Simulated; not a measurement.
# Ti20H4C: the cost of one run

Program: an electronic-structure code. Level of theory: DFT PBE+D3(BJ), scalar-relativistic, plane waves, PAW. These are calculated values, not measurements.

## 1. The system as given

The structure is triclinic, space group P1 (No. 1). Conventional cell: a = 6.564 Å, b = 6.564 Å, c = 30.774 Å, α = 90.00°, β = 90.00°, γ = 90.00°. Ti (site symmetry 1) is surrounded by 4 Ti at 2.84 Å. Ti (site symmetry 1) is surrounded by 8 Ti at 2.84 Å. Only part of the 25 independent sites is listed.

Coordinates:

```
Ti H C
1.0
     6.56400    0.00000    0.00000
     0.00000    6.56400    0.00000
     0.00000    0.00000   30.77370
Ti H C
20 4 1
Direct
  0.25000 0.25000 0.32495
  0.25000 0.75000 0.32495
  0.75000 0.25000 0.32495
  0.75000 0.75000 0.32495
  0.00000 0.00000 0.37828
  0.00000 0.50000 0.37828
  0.50000 0.00000 0.37828
  0.50000 0.50000 0.37828
  0.25000 0.25000 0.43160
  0.25000 0.75000 0.43160
  0.75000 0.25000 0.43160
  0.75000 0.75000 0.43160
  0.00000 0.00000 0.48493
  0.00000 0.50000 0.48493
  0.50000 0.00000 0.48493
  0.50000 0.50000 0.48493
  0.25000 0.25000 0.53825
  0.25000 0.75000 0.53825
  0.75000 0.25000 0.53825
  0.75000 0.75000 0.53825
  0.00000 0.25000 0.62794
  0.09430 0.12478 0.67505
  0.06129 0.39428 0.67505
  0.84441 0.23094 0.67505
  0.00000 0.25000 0.66336
```

Slab cut from the bulk at the bulk's listed lattice constants, lower half held.

## 2. Relaxing the atoms

File input.yaml:

```yaml
crystal:
  lattice:
    - [6.564, 0.0, 0.0]
    - [0.0, 6.564, 0.0]
    - [0.0, 0.0, 30.7736999405]
  atoms:
    - { symbol: Ti, position: [0.25, 0.25, 0.3249528012] }
    - { symbol: Ti, position: [0.25, 0.75, 0.3249528012] }
    - { symbol: Ti, position: [0.75, 0.25, 0.3249528012] }
    - { symbol: Ti, position: [0.75, 0.75, 0.3249528012] }
    - { symbol: Ti, position: [0.0, 0.0, 0.3782775554] }
    - { symbol: Ti, position: [0.0, 0.5, 0.3782775554] }
    - { symbol: Ti, position: [0.5, 0.0, 0.3782775554] }
    - { symbol: Ti, position: [0.5, 0.5, 0.3782775554] }
    - { symbol: Ti, position: [0.25, 0.25, 0.4316023096] }
    - { symbol: Ti, position: [0.25, 0.75, 0.4316023096] }
    - { symbol: Ti, position: [0.75, 0.25, 0.4316023096] }
    - { symbol: Ti, position: [0.75, 0.75, 0.4316023096] }
    - { symbol: Ti, position: [0.0, 0.0, 0.4849270638] }
    - { symbol: Ti, position: [0.0, 0.5, 0.4849270638] }
    - { symbol: Ti, position: [0.5, 0.0, 0.4849270638] }
    - { symbol: Ti, position: [0.5, 0.5, 0.4849270638] }
    - { symbol: Ti, position: [0.25, 0.25, 0.538251818] }
    - { symbol: Ti, position: [0.25, 0.75, 0.538251818] }
    - { symbol: Ti, position: [0.75, 0.25, 0.538251818] }
    - { symbol: Ti, position: [0.75, 0.75, 0.538251818] }
    - { symbol: H, position: [0.0, 0.25, 0.6279387912] }
    - { symbol: C, position: [0.0, 0.25, 0.6633586465] }
    - { symbol: H, position: [0.0943044513, 0.1247811342, 0.6750471988] }
    - { symbol: H, position: [0.0612904931, 0.3942794834, 0.6750471988] }
    - { symbol: H, position: [0.8444050556, 0.2309393824, 0.6750471988] }
basis:
  ecutwfc: 600.0
  fft_grid_basis: typed
kpoints:
  mp_grid: { grid: [4, 4, 1] }
hamiltonian:
  xc: pbe
  dispersion: d3bj
  pseudopotentials: { kind: paw }
scf:
  occupations: { method: gaussian, width: 0.1 }
output:
  forces: true
  eigenvalues: true
efield:
  axis: 3
  dipole_correction: true
  ramp_width: 0.04
relax:
  adjacent_minimum: "off"
  f_tol: 0.04
  max_steps: 40
  constraints: [{ sites: [0, 1, 2, 3, 4, 5, 6, 7] }]
```

Run with:

```console
> dft run input.yaml --threads 4 --pin off --max-ram 8847MiB --backend cpu --events-out ev --progress --plain --runs-dir out
```

Q: Estimate wall time and peak memory on 4 threads of Arm Neoverse V1, shared host.

About 25 min, with a peak of 6.5 GiB.
